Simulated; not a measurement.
# K3Ni: a trial structure relaxed

Where does K3Ni go from the start given, anti-BiF3 (D0_3) type (Fm-3m, No. 225)?

Program: an electronic-structure code. Level of theory: DFT PBE, scalar-relativistic, plane waves, PAW. These are calculated values, not measurements.

## 1. Starting point

It takes space group Fm-3m (No. 225, cubic). Conventional cell: a = 8.177 Å, b = 8.177 Å, c = 8.177 Å, α = 90.00°, β = 90.00°, γ = 90.00°. K (site symmetry m-3m) is surrounded by 8 K at 3.54 Å. K (site symmetry -43m) has 4 K at 3.54 Å and 4 Ni at 3.54 Å as nearest neighbours. Around Ni (site symmetry m-3m) lie 8 K at 3.54 Å.

Coordinates:

```xyz
4
Lattice="0.0000 4.0887 4.0887 4.0887 0.0000 4.0887 4.0887 4.0887 0.0000" Properties=species:S:1:pos:R:3 pbc="T T T"
K     4.0887    4.0887    4.0887
K     2.0443    2.0443    2.0443
K     6.1330    6.1330    6.1330
Ni    0.0000    0.0000    0.0000
```

This is candidate A: anti-BiF3 (D0_3) type (Fm-3m, No. 225).

## 2. A first look at the start (candidate A)

input.yaml

```yaml
crystal:
  lattice:
    - [0.0, 4.0886679618, 4.0886679618]
    - [4.0886679618, 0.0, 4.0886679618]
    - [4.0886679618, 4.0886679618, 0.0]
  atoms:
    - { symbol: K, position: [0.5, 0.5, 0.5] }
    - { symbol: K, position: [0.25, 0.25, 0.25] }
    - { symbol: K, position: [0.75, 0.75, 0.75] }
    - { symbol: Ni, position: [0.0, 0.0, 0.0], spin: 2.0 }
basis:
  ecutwfc: 420
kpoints:
  mp_grid: { grid: [4, 4, 4] }
hamiltonian:
  xc: pbe
scf:
  occupations: { method: gaussian, width: 0.1 }
  lower_state_search: "off"
output:
  forces: true
  stress: true
  eigenvalues: true
  populations: true
magnetization:
  spin_polarized: true
```

Launch:

```console
$ dft run input.yaml --threads 1 --pin off --max-ram 2560MiB --backend cpu --events-out ev --progress --plain --runs-dir out
```

The log of the run (excerpt; [...] marks lines left out):

```text
Warning: RAYON_NUM_THREADS=1 ignored (pool sized by the plan → 1); use --threads N
[...]
Pseudopotentials: kind: paw
Pseudopotential: K, paw, valence charge 9, recommended cutoff 420 eV (normal), K.paw
Pseudopotential: Ni, paw, valence charge 18, recommended cutoff 420 eV (normal), Ni.paw
Functional definition: PBE
[...]
Crystal: 4 atoms, lattice volume = 136.702 Å³
Basis set: ecut = 420 eV, 2685 PW (Γ), exchange–correlation on 80×80×80 points (8 copies of the dense FFT grid, shifted against one another)
Bands: 29, of which v1, the nominal top of the filled ones, is band 23 counted from 1 (22 counted from 0)
Symmetry: 48 space group operations
Space group: Fm-3m (ITA 225), of the structure as read, at distance tolerance 5.2e-5 Å
Magnetic group: BNS 225.116 (UNI 1618), of the structure as read, at distance tolerance 5.2e-5 Å
k-points: 8 of 64
[...]
WARN: the starting moments were not kept: the SCF closed with an absolute magnetisation of 7.5e-5 μB, where they sum to 2 μB in size (1 site). That is at most 0.1 of that sum. Measured as dr2_m measures the in/out step, that magnetisation stands 1.2e-9 eV from none, at or under the [...]
Free energy (F): -10450.570570 eV
[...]
E sigma→0 (E₀):  -10450.559401 eV
Entropy (-TS):   -0.022339 eV (-5.585 meV/atom)
Fermi energy:    5.368260 eV
[...]
--- Forces (eV/Å), atoms counted from 1 ---
  atom   1  K      0.00000000    -0.00000000     0.00000000
  atom   2  K      0.00000000     0.00000000    -0.00000000
  atom   3  K     -0.00000000     0.00000000    -0.00000000
  atom   4  Ni     0.00000000     0.00000000     0.00000000
[...]
--- Stress (GPa, compression-positive) ---
        1.655398       0.000000      -0.000000
        0.000000       1.655398       0.000000
        0.000000       0.000000       1.655398
  P = ⅓ Tr σ = 1.6554 GPa (16.554 kbar)
--- Band table (eV; the first three rows and the last of 16) ---
[...]
--- Löwdin populations: 4 sites ---
  site symbol       q [e]    m [muB]
     0      K      8.6216    -0.0000
     1      K      8.7106    -0.0000
     2      K      8.7106    -0.0000
     3     Ni     18.4780     0.0000
  spilling = 0.010652 (of n_electrons = 45.000000)
```

It took 8.2 s on 1 thread of Arm Neoverse V2, shared host; peak memory 0.39 GiB.

Site by site:

| atom | Löwdin electrons |
| --- | --- |
| K1 | 8.62 |
| K2 | 8.71 |
| K3 | 8.71 |
| Ni4 | 18.48 |

The Löwdin counts miss 0.48 of the 45 electrons, which the atomic orbitals do not span, so they are no charges.

Read-out: pressure 1.7 GPa, largest force 0.00 eV/Å, gap on this mesh none (metal). The gap decides the next run's mesh: 10×10×10 points.

## 3. Full relaxation (candidate A)

input.yaml

```yaml
crystal:
  lattice:
    - [0.0, 4.0886679618, 4.0886679618]
    - [4.0886679618, 0.0, 4.0886679618]
    - [4.0886679618, 4.0886679618, 0.0]
  atoms:
    - { symbol: K, position: [0.5, 0.5, 0.5] }
    - { symbol: K, position: [0.25, 0.25, 0.25] }
    - { symbol: K, position: [0.75, 0.75, 0.75] }
    - { symbol: Ni, position: [0.0, 0.0, 0.0] }
basis:
  ecutwfc: 420
kpoints:
  mp_grid: { grid: [10, 10, 10] }
hamiltonian:
  xc: pbe
scf:
  occupations: { method: gaussian, width: 0.1 }
output:
  forces: true
  stress: true
  eigenvalues: true
relax:
  adjacent_minimum: "off"
  f_tol: 0.01
  max_steps: 80
  cell: { stress_tol: 0.05 }
```

Launch:

```console
$ dft run input.yaml --threads 1 --pin off --max-ram 2560MiB --backend cpu --events-out ev --progress --plain --runs-dir out
```

The log of the run:

```text
Warning: RAYON_NUM_THREADS=1 ignored (pool sized by the plan → 1); use --threads N
Engine: dft, aarch64-unknown-linux-gnu
[... 4 set-up lines as earlier in the session ...]
  parameter kappa = 0.804
  parameter beta = 0.06672455060314922
  exchange = pbe_x(kappa = kappa, mu = beta*pi^2/3)
  correlation = pbe_c(beta = beta)
Crystal: 4 atoms, lattice volume = 136.702 Å³
Basis set: ecut = 420 eV, 2685 PW (Γ), exchange–correlation on 80×80×80 points (8 copies of the dense FFT grid, shifted against one another)
Bands: 27, of which v1, the nominal top of the filled ones, is band 23 counted from 1 (22 counted from 0)
[... 2 set-up lines as earlier in the session ...]
k-points: 47 of 1000
Non-local potential: K, projectors of the file, l = 0: 3, l = 1: 2, l = 2: 2
Non-local potential: Ni, projectors of the file, l = 0: 3, l = 1: 2, l = 2: 3, l = 3: 1
PAW form: soft (Blöchl's): semilocal exchange-correlation on the pseudo side does not see the compensation charge
PAW one-centre angular grid: K, 110 points (default); XC on 64 Gauss nodes
PAW one-centre angular grid: Ni, 590 points (default); XC on 64 Gauss nodes
Initial density: superposition of atomic densities (neutral atoms: chi_scale 0, normalization atom), corrected by the library's trained network
Initial wavefunctions: pseudopotential atomic-orbital guess
Functional: x = pbe(κ = 0.804, μ = 0.2195149727645171), c = pbe(β = 0.06672455060314922)
SCF iter   1: F=—  HF=-10450.565039 eV  |F-HF|=—  |Δ(HF+E_count)|=         —  Δρ=1.18e-2  dr2=1.53e-1  ethr=1.77e-3  ⟨swp⟩=6.0  Hψ=5410  notcnv=0
preconditioner: auto → Kerker (q_TF=auto, 2.267 Å⁻¹)  [metal: Δε(μ)=0.032 eV  Ē_g=10.879 eV  σ=0.100 eV  W_gap=0.17  n_scr=26 (ndim 8)  ℏωp=17.7 eV  f_vac=0.000  D(μ)=4.53/eV (n_scr^D=26)]
SCF iter   2: F=—  HF=-10450.560432 eV  |F-HF|=—  |Δ(HF+E_count)|=   4.61e-3  Δρ=2.75e-3  dr2=8.63e-3  ethr=3.39e-4  ⟨swp⟩=1.1  Hψ=1652  notcnv=0  defer=1
SCF iter   3: F=—  HF=-10450.560150 eV  |F-HF|=—  |Δ(HF+E_count)|=   2.83e-4  Δρ=5.02e-4  dr2=3.61e-4  ethr=1.92e-5  ⟨swp⟩=1.0  Hψ=1260  notcnv=0  defer=1
SCF iter   4: F=—  HF=-10450.560188 eV  |F-HF|=—  |Δ(HF+E_count)|=   3.87e-5  Δρ=3.04e-4  dr2=1.89e-4  ethr=8.02e-7  ⟨swp⟩=2.0  Hψ=1509  notcnv=0  defer=1
SCF iter   5: F=—  HF=-10450.560183 eV  |F-HF|=—  |Δ(HF+E_count)|=   5.75e-6  Δρ=5.96e-5  dr2=7.57e-6  ethr=4.19e-7  ⟨swp⟩=2.0  Hψ=1322  notcnv=0  defer=1
SCF iter   6: F=—  HF=-10450.560183 eV  |F-HF|=—  |Δ(HF+E_count)|=   1.54e-7  Δρ=3.71e-5  dr2=2.12e-6  ethr=1.68e-8  ⟨swp⟩=2.1  Hψ=1645  notcnv=0  defer=1
SCF iter   7: F=—  HF=-10450.560183 eV  |F-HF|=—  |Δ(HF+E_count)|=   5.55e-8  Δρ=1.24e-5  dr2=2.46e-7  ethr=4.70e-9  ⟨swp⟩=2.0  Hψ=1849  notcnv=0  defer=1
SCF iter   8: F=-10450.560183 eV  HF=-10450.560183 eV  |F-HF|=5.53e-9  |Δ(HF+E_count)|=   1.52e-8  Δρ=1.55e-6  dr2=7.31e-9  ethr=2.22e-10  ⟨swp⟩=4.6  Hψ=4177  notcnv=0
SCF 1 converged in 8 iterations: F = -10450.560183 eV  dr2 = 7.31e-9
relax step   1: F+E_penalty+E_count = -10450.56018271 eV  Δ(F+E_penalty+E_count) = +0.000e0 eV  max|allowed force component| = 8.095e-18 eV/Å  Δτ_max = 0.0000 Å  P = +1.662 GPa  Ω = 136.702 Å³  (8 SCF iters, dr2 threshold 1.00e-7 eV, accepted)
Crystal: 4 atoms, lattice volume = 142.963 Å³
Basis set: ecut = 420 eV, 2741 PW (Γ), exchange–correlation on 80×80×80 points (8 copies of the dense FFT grid, shifted against one another)
Initial density: handed on by an earlier stage of this run
Initial wavefunctions: those handed on with the density
iter 1 solved again at ethr=1.66e-6 eV; its pass at ethr=3.10e-3 eV (dr2=7.47e-4 eV) is discarded
SCF iter   1: F=—  HF=-10450.613875 eV  |F-HF|=—  |Δ(HF+E_count)|=         —  Δρ=8.53e-4  dr2=9.27e-4  ethr=1.66e-6  ⟨swp⟩=2.1  Hψ=7616  notcnv=0
preconditioner: auto → Kerker (q_TF=auto, 2.250 Å⁻¹)  [metal: Δε(μ)=0.020 eV  Ē_g=10.819 eV  σ=0.100 eV  W_gap=0.11  n_scr=26 (ndim 8)  ℏωp=17.3 eV  f_vac=0.000  D(μ)=4.94/eV (n_scr^D=26)]
SCF iter   2: F=—  HF=-10450.613798 eV  |F-HF|=—  |Δ(HF+E_count)|=   7.71e-5  Δρ=3.69e-4  dr2=4.49e-4  ethr=1.66e-6  ⟨swp⟩=2.0  Hψ=1363  notcnv=0
SCF iter   3: F=—  HF=-10450.613758 eV  |F-HF|=—  |Δ(HF+E_count)|=   4.02e-5  Δρ=2.53e-4  dr2=2.59e-4  ethr=9.98e-7  ⟨swp⟩=1.0  Hψ=1269  notcnv=0
SCF iter   4: F=—  HF=-10450.613721 eV  |F-HF|=—  |Δ(HF+E_count)|=   3.72e-5  Δρ=7.72e-5  dr2=9.52e-6  ethr=5.75e-7  ⟨swp⟩=2.0  Hψ=1451  notcnv=0
SCF iter   5: F=—  HF=-10450.613721 eV  |F-HF|=—  |Δ(HF+E_count)|=   3.33e-8  Δρ=5.77e-5  dr2=5.11e-6  ethr=2.12e-8  ⟨swp⟩=2.1  Hψ=1695  notcnv=0
SCF iter   6: F=-10450.613720 eV  HF=-10450.613721 eV  |F-HF|=2.52e-7  |Δ(HF+E_count)|=   2.03e-7  Δρ=1.22e-5  dr2=2.29e-7  ethr=8.89e-10  ⟨swp⟩=3.7  Hψ=5336  notcnv=0
SCF 2 converged in 6 iterations: F = -10450.613720 eV  dr2 = 2.29e-7
relax step   2: F+E_penalty+E_count = -10450.61372042 eV  Δ(F+E_penalty+E_count) = -5.354e-2 eV  max|allowed force component| = 3.296e-17 eV/Å  Δτ_max = 0.0000 Å  P = +1.109 GPa  Ω = 142.963 Å³  energy of the carried Pulay correction = -2.495e-4 eV  (6 SCF iters, dr2 threshold 4.00e-7 eV, accepted)
Crystal: 4 atoms, lattice volume = 157.393 Å³
Basis set: ecut = 420 eV, 3119 PW (Γ), exchange–correlation on 80×80×80 points (8 copies of the dense FFT grid, shifted against one another)
iter 1 solved again at ethr=7.04e-6 eV; its pass at ethr=3.10e-3 eV (dr2=3.17e-3 eV) is discarded
SCF iter   1: F=—  HF=-10450.667874 eV  |F-HF|=—  |Δ(HF+E_count)|=         —  Δρ=2.28e-3  dr2=6.09e-3  ethr=7.04e-6  ⟨swp⟩=2.0  Hψ=7889  notcnv=0
eigensolver tolerance schedule calibrated: the retry pair's looser diagonalisation under-reported the residual by θ = 0.48 (0.18/decade); ethr = c·dr2/N_el runs at the constant in force after the calibration composes with the one it found (an armed cap, an earlier calibration), c = 3.0e-2
preconditioner: auto → Kerker (q_TF=auto, 2.214 Å⁻¹)  [metal: Δε(μ)=0.020 eV  Ē_g=10.751 eV  σ=0.100 eV  W_gap=0.11  n_scr=26 (ndim 8)  ℏωp=16.5 eV  f_vac=0.000  D(μ)=5.48/eV (n_scr^D=50)]
SCF iter   2: F=—  HF=-10450.667603 eV  |F-HF|=—  |Δ(HF+E_count)|=   2.71e-4  Δρ=8.30e-4  dr2=1.46e-3  ethr=4.11e-6  ⟨swp⟩=2.0  Hψ=1520  notcnv=0
SCF iter   3: F=—  HF=-10450.667486 eV  |F-HF|=—  |Δ(HF+E_count)|=   1.16e-4  Δρ=3.69e-4  dr2=6.51e-4  ethr=9.88e-7  ⟨swp⟩=2.0  Hψ=1595  notcnv=0
SCF iter   4: F=—  HF=-10450.667408 eV  |F-HF|=—  |Δ(HF+E_count)|=   7.86e-5  Δρ=1.96e-4  dr2=1.11e-4  ethr=4.39e-7  ⟨swp⟩=2.0  Hψ=1581  notcnv=0
SCF iter   5: F=—  HF=-10450.667394 eV  |F-HF|=—  |Δ(HF+E_count)|=   1.32e-5  Δρ=1.04e-4  dr2=1.96e-5  ethr=7.46e-8  ⟨swp⟩=2.2  Hψ=1827  notcnv=0
SCF iter   6: F=—  HF=-10450.667394 eV  |F-HF|=—  |Δ(HF+E_count)|=   9.78e-7  Δρ=1.36e-5  dr2=8.02e-7  ethr=1.32e-8  ⟨swp⟩=2.0  Hψ=1632  notcnv=0
SCF iter   7: F=-10450.667393 eV  HF=-10450.667393 eV  |F-HF|=7.14e-8  |Δ(HF+E_count)|=   4.61e-7  Δρ=5.22e-6  dr2=1.24e-7  ethr=2.70e-10  ⟨swp⟩=6.7  Hψ=6160  notcnv=0
SCF 3 converged in 7 iterations: F = -10450.667393 eV  dr2 = 1.24e-7
relax step   3: F+E_penalty+E_count = -10450.66739297 eV  Δ(F+E_penalty+E_count) = -5.367e-2 eV  max|allowed force component| = 5.089e-17 eV/Å  Δτ_max = 0.0000 Å  P = +0.157 GPa  Ω = 157.393 Å³  energy of the carried Pulay correction = -7.843e-4 eV  (7 SCF iters, dr2 threshold 4.00e-7 eV, accepted)
Crystal: 4 atoms, lattice volume = 160.050 Å³
iter 1 solved again at ethr=2.01e-7 eV; its pass at ethr=3.10e-3 eV (dr2=9.05e-5 eV) is discarded
SCF iter   1: F=—  HF=-10450.668733 eV  |F-HF|=—  |Δ(HF+E_count)|=         —  Δρ=4.16e-4  dr2=2.06e-4  ethr=2.01e-7  ⟨swp⟩=2.6  Hψ=7653  notcnv=0
eigensolver tolerance schedule calibrated: the retry pair's looser diagonalisation under-reported the residual by θ = 0.56 (0.13/decade); ethr = c·dr2/N_el runs at the constant in force after the calibration composes with the one it found (an armed cap, an earlier calibration), c = 5.6e-2
preconditioner: auto → Kerker (q_TF=auto, 2.208 Å⁻¹)  [metal: Δε(μ)=0.020 eV  Ē_g=10.730 eV  σ=0.100 eV  W_gap=0.11  n_scr=26 (ndim 8)  ℏωp=16.3 eV  f_vac=0.000  D(μ)=5.71/eV (n_scr^D=58)]
SCF iter   2: F=—  HF=-10450.668731 eV  |F-HF|=—  |Δ(HF+E_count)|=   1.11e-6  Δρ=1.68e-4  dr2=4.25e-5  ethr=2.01e-7  ⟨swp⟩=1.0  Hψ=1269  notcnv=0
SCF iter   3: F=—  HF=-10450.668723 eV  |F-HF|=—  |Δ(HF+E_count)|=   8.79e-6  Δρ=5.85e-5  dr2=1.44e-5  ethr=5.26e-8  ⟨swp⟩=2.0  Hψ=1578  notcnv=0
SCF iter   4: F=—  HF=-10450.668721 eV  |F-HF|=—  |Δ(HF+E_count)|=   1.37e-6  Δρ=3.62e-5  dr2=3.64e-6  ethr=1.78e-8  ⟨swp⟩=2.1  Hψ=1460  notcnv=0
SCF iter   5: F=—  HF=-10450.668721 eV  |F-HF|=—  |Δ(HF+E_count)|=   3.37e-7  Δρ=2.31e-5  dr2=9.27e-7  ethr=4.50e-9  ⟨swp⟩=2.0  Hψ=1500  notcnv=0
SCF iter   6: F=-10450.668721 eV  HF=-10450.668721 eV  |F-HF|=3.84e-8  |Δ(HF+E_count)|=   5.41e-8  Δρ=4.55e-6  dr2=4.29e-8  ethr=7.59e-11  ⟨swp⟩=3.9  Hψ=5091  notcnv=0
SCF 4 converged in 6 iterations: F = -10450.668721 eV  dr2 = 4.29e-8
relax step   4: F+E_penalty+E_count = -10450.66872085 eV  Δ(F+E_penalty+E_count) = -1.328e-3 eV  max|allowed force component| = 3.469e-17 eV/Å  Δτ_max = 0.0000 Å  P = +0.016 GPa  Ω = 160.050 Å³  energy of the carried Pulay correction = -8.772e-4 eV  (6 SCF iters, dr2 threshold 6.14e-8 eV, accepted)
Basis set: ecut = 420 eV, 3119 PW (Γ), exchange–correlation on 90×90×90 points (8 copies of the dense FFT grid, shifted against one another)
Initial wavefunctions: pseudopotential atomic-orbital guess (no wavefunctions were taken with the density)
iter 1 solved again at ethr=1.36e-5 eV; its pass at ethr=3.10e-3 eV (dr2=6.11e-3 eV) is discarded
SCF iter   1: F=—  HF=-10450.653092 eV  |F-HF|=—  |Δ(HF+E_count)|=         —  Δρ=9.12e-4  dr2=6.29e-4  ethr=1.36e-5  ⟨swp⟩=1.8  Hψ=7190  notcnv=0
preconditioner: auto → Kerker (q_TF=auto, 2.208 Å⁻¹)  [metal: Δε(μ)=0.020 eV  Ē_g=10.734 eV  σ=0.100 eV  W_gap=0.11  n_scr=26 (ndim 8)  ℏωp=16.3 eV  f_vac=0.000  D(μ)=5.67/eV (n_scr^D=58)]
SCF iter   2: F=—  HF=-10450.665830 eV  |F-HF|=—  |Δ(HF+E_count)|=   1.27e-2  Δρ=4.34e-4  dr2=6.93e-5  ethr=1.40e-6  ⟨swp⟩=2.0  Hψ=1401  notcnv=0
SCF iter   3: F=—  HF=-10450.669580 eV  |F-HF|=—  |Δ(HF+E_count)|=   3.75e-3  Δρ=2.39e-4  dr2=7.56e-5  ethr=1.54e-7  ⟨swp⟩=2.0  Hψ=1381  notcnv=0
SCF iter   4: F=—  HF=-10450.669881 eV  |F-HF|=—  |Δ(HF+E_count)|=   3.01e-4  Δρ=4.47e-5  dr2=4.10e-6  ethr=1.54e-7  ⟨swp⟩=1.0  Hψ=1269  notcnv=0
SCF iter   5: F=—  HF=-10450.669965 eV  |F-HF|=—  |Δ(HF+E_count)|=   8.43e-5  Δρ=2.27e-5  dr2=9.46e-7  ethr=9.12e-9  ⟨swp⟩=1.0  Hψ=1269  notcnv=0
SCF iter   6: F=—  HF=-10450.669967 eV  |F-HF|=—  |Δ(HF+E_count)|=   1.49e-6  Δρ=7.38e-6  dr2=8.45e-8  ethr=2.10e-9  ⟨swp⟩=1.0  Hψ=1269  notcnv=0
SCF iter   7: F=—  HF=-10450.669967 eV  |F-HF|=—  |Δ(HF+E_count)|=   4.87e-8  Δρ=1.39e-6  dr2=4.79e-9  ethr=1.88e-10  ⟨swp⟩=1.1  Hψ=1272  notcnv=0
SCF iter   8: F=—  HF=-10450.669967 eV  |F-HF|=—  |Δ(HF+E_count)|=   6.34e-9  Δρ=2.65e-7  dr2=1.62e-10  ethr=1.06e-11  ⟨swp⟩=2.0  Hψ=1406  notcnv=0
SCF iter   9: F=—  HF=-10450.669967 eV  |F-HF|=—  |Δ(HF+E_count)|=  2.51e-10  Δρ=2.70e-7  dr2=1.35e-10  ethr=1.00e-12  ⟨swp⟩=4.0  Hψ=4422  notcnv=0
SCF iter  10: F=—  HF=-10450.669967 eV  |F-HF|=—  |Δ(HF+E_count)|=  9.09e-12  Δρ=2.05e-7  dr2=7.26e-11  ethr=1.00e-12  ⟨swp⟩=1.0  Hψ=1269  notcnv=0
SCF iter  11: F=-10450.669967 eV  HF=-10450.669967 eV  |F-HF|=3.64e-12  |Δ(HF+E_count)|=    0.00e0  Δρ=3.12e-8  dr2=1.72e-12  ethr=1.00e-12  ⟨swp⟩=3.0  Hψ=3257  notcnv=0
SCF 5 converged in 11 iterations: F = -10450.669967 eV  dr2 = 1.72e-12
relax step   5: F+E_penalty+E_count = -10450.66996683 eV  Δ(F+E_penalty+E_count) = -1.246e-3 eV  max|allowed force component| = 4.337e-17 eV/Å  Δτ_max = 0.0000 Å  P = +0.037 GPa  Ω = 160.050 Å³  stress off target by 3.68e-2 GPa  SCF on the basis re-selected at this cell (its energy is not comparable with the rows above)  (11 SCF iters)
basis re-selected at this cell: Δ(F+E_penalty+E_count) = -1.246e-3 eV, ΔP = +0.021 GPa vs the last step (what re-selecting the basis moved, of the pressure what is left beyond the Pulay correction that the steps carried, after the strain that the cell walked since its last selection, with what the two solves' SCF thresholds leave and, on support functions, any second-order correction that the steps lacked; it is no measure of the basis error at this ecutwfc). The dense FFT grid was sized anew with the basis: this SCF ran on 45×45×45 points, the steps before it on 40×40×40, so part of this shift can come from that change (see relax.cell in the input reference). This SCF's stress stands 3.68e-2 GPa from its target on what of the cell is left free (relax.cell.stress_tol is 5.00e-2 GPa) and its largest allowed force component is 4.34e-17 eV/Å (relax.f_tol is 1.00e-2 eV/Å): within both
SCF converged after 11 iterations
Free energy (F): -10450.669967 eV
Harris-Foulkes:  -10450.669967 eV  (|F-HF|=3.64e-12)
Internal energy: -10450.641289 eV  (E = F + TS)
E sigma→0 (E₀):  -10450.655628 eV
Entropy (-TS):   -0.028678 eV (-7.169 meV/atom)
Fermi energy:    4.199319 eV
--- Per-component energies (eV) ---
  E_band       = -857.181424
  E_kinetic    = 1043.661451
  E_local      = -7532.596506  (includes V_loc(G=0)·N_el)
  E_nonlocal   = 688.576090
  E_hartree    = 3087.189079
  E_xc         = -484.414733
  E_vxc        = -596.012127  (∫ρ·V_xc dr)
  E_paw        = -3987.805094  (= ΣΔE_a)
  E_vpaw       = -635.189089  (= ΣTr[D̂ρ^β])
  E_aug_tail   = 0.000487  (compensation charges beyond the density's cutoff)
  E_ewald      = -3265.252063
  E_smearing   = -0.028678  (= −TS)
  E_closure    = 0.000000  (closes the sum)
  Σ components = -10450.669967   (vs F -10450.669967, Δ=0.00e0)
--- Forces (eV/Å), atoms counted from 1 ---
  atom   1  K      0.00000000     0.00000000    -0.00000000
  atom   2  K     -0.00000000     0.00000000     0.00000000
  atom   3  K      0.00000000    -0.00000000    -0.00000000
  atom   4  Ni    -0.00000000    -0.00000000     0.00000000
  max |Σ_I F_I| component: 4.63e-18 eV/Å
--- Stress (GPa, compression-positive) ---
        0.036750       0.000000       0.000000
        0.000000       0.036750       0.000000
        0.000000       0.000000       0.036750
  P = ⅓ Tr σ = 0.0368 GPa (0.368 kbar)
--- Band table (eV; the first three rows and the last of 47) ---
  k-point 0: bands = ["-97.2745", "-57.7138", "-57.7138", "-57.7138", "-27.9805", "-27.3312", "-27.3200", "-11.4973", "-11.4973", "-11.4973", "-10.8723", "-10.8723", "-10.8723", "-10.7840", "-10.7840", "-10.7840", "1.1930", "3.9300", "3.9300", "3.9750", "3.9750", "3.9750", "5.9194", "5.9194", "5.9194", "6.7554", "6.7554"]
  k-point 1: bands = ["-97.2745", "-57.7138", "-57.7138", "-57.7138", "-27.9803", "-27.3310", "-27.3203", "-11.4982", "-11.4982", "-11.4979", "-10.8699", "-10.8699", "-10.8677", "-10.7892", "-10.7856", "-10.7856", "1.2619", "3.9340", "3.9340", "3.9708", "3.9773", "3.9773", "5.5568", "5.8873", "5.8873", "6.8053", "6.8053"]
  k-point 2: bands = ["-97.2745", "-57.7138", "-57.7138", "-57.7138", "-27.9800", "-27.3304", "-27.3212", "-11.5007", "-11.5007", "-11.4990", "-10.8630", "-10.8630", "-10.8559", "-10.8025", "-10.7902", "-10.7902", "1.4623", "3.9431", "3.9431", "3.9593", "3.9846", "3.9846", "4.9330", "5.8148", "5.8148", "6.9237", "6.9237"]
  k-point 46: bands = ["-97.2745", "-57.7138", "-57.7138", "-57.7138", "-27.9787", "-27.3272", "-27.3258", "-11.5203", "-11.5070", "-11.4960", "-10.8897", "-10.8472", "-10.8255", "-10.8107", "-10.7906", "-10.7878", "2.7006", "3.8007", "3.8501", "3.8524", "3.9983", "4.0226", "4.3244", "4.7165", "4.8623", "6.5204", "7.0223"]
--- Relaxed structure (4 steps of the walk, 4 accepted, 1 SCFs on fresh bases) ---
  F+E_penalty+E_count = -10450.66996683 eV   max|allowed force component| = 4.337e-17 eV/Å   (the final SCF, on the basis selected at the relaxed cell)
  cell:  # Å, volume = 160.0498 Å³
    - [9.999667614557594e-34, 4.309316636718813, 4.309316636718813]
    - [4.309316636718813, -4.649526980017225e-34, 4.309316636718813]
    - [4.309316636718813, 4.309316636718813, -6.623983642764267e-34]
  atoms:
    - { symbol: K, position: [0.49999999999999994, 0.49999999999999994, 0.49999999999999994] }
    - { symbol: K, position: [0.24999999999999997, 0.24999999999999997, 0.24999999999999997] }
    - { symbol: K, position: [0.75, 0.75, 0.75] }
    - { symbol: Ni, position: [2.1793309526827808e-34, -2.3026111951338434e-34, -2.5451850055288453e-34] }
```

Run time: 45 s. Hardware: 1 thread of Arm Neoverse V2, shared host; peak memory 0.5 GiB.

The steps of the relaxation:

| step | energy from step 1 (eV/cell) | largest force component (eV/Å) | pressure (GPa) | volume (Å³) |
| --- | --- | --- | --- | --- |
| 1 | 0.0000 | 0.0000 | 1.66 | 136.70 |
| 2 | -0.0535 | 0.0000 | 1.11 | 142.96 |
| 3 | -0.1072 | 0.0000 | 0.16 | 157.39 |
| 4 | -0.1085 | 0.0000 | 0.02 | 160.05 |
| 5 | -0.1098 | 0.0000 | 0.04 | 160.05 |

Step 1 is the start. Step 5 repeats the geometry before it on a plane-wave basis chosen anew for that cell, so its energy need not be comparable with the rows above.

Lengths and angles in the start's conventional setting:

|  | before | after | change |
| --- | --- | --- | --- |
| a (Å) | 8.177 | 8.619 | +5.4 % |
| b (Å) | 8.177 | 8.619 | +5.4 % |
| c (Å) | 8.177 | 8.619 | +5.4 % |
| volume (Å³/atom) | 34.18 | 40.01 | +17.1 % |
| shortest distance (Å) | 3.541 | 3.732 | +5.4 % |
| space group (0.01 Å) | Fm-3m | Fm-3m | same |

Forces and stress were held to the start's 48 operations: a distortion of lower symmetry was not tested.

(Part 1 of 2 ends here.)
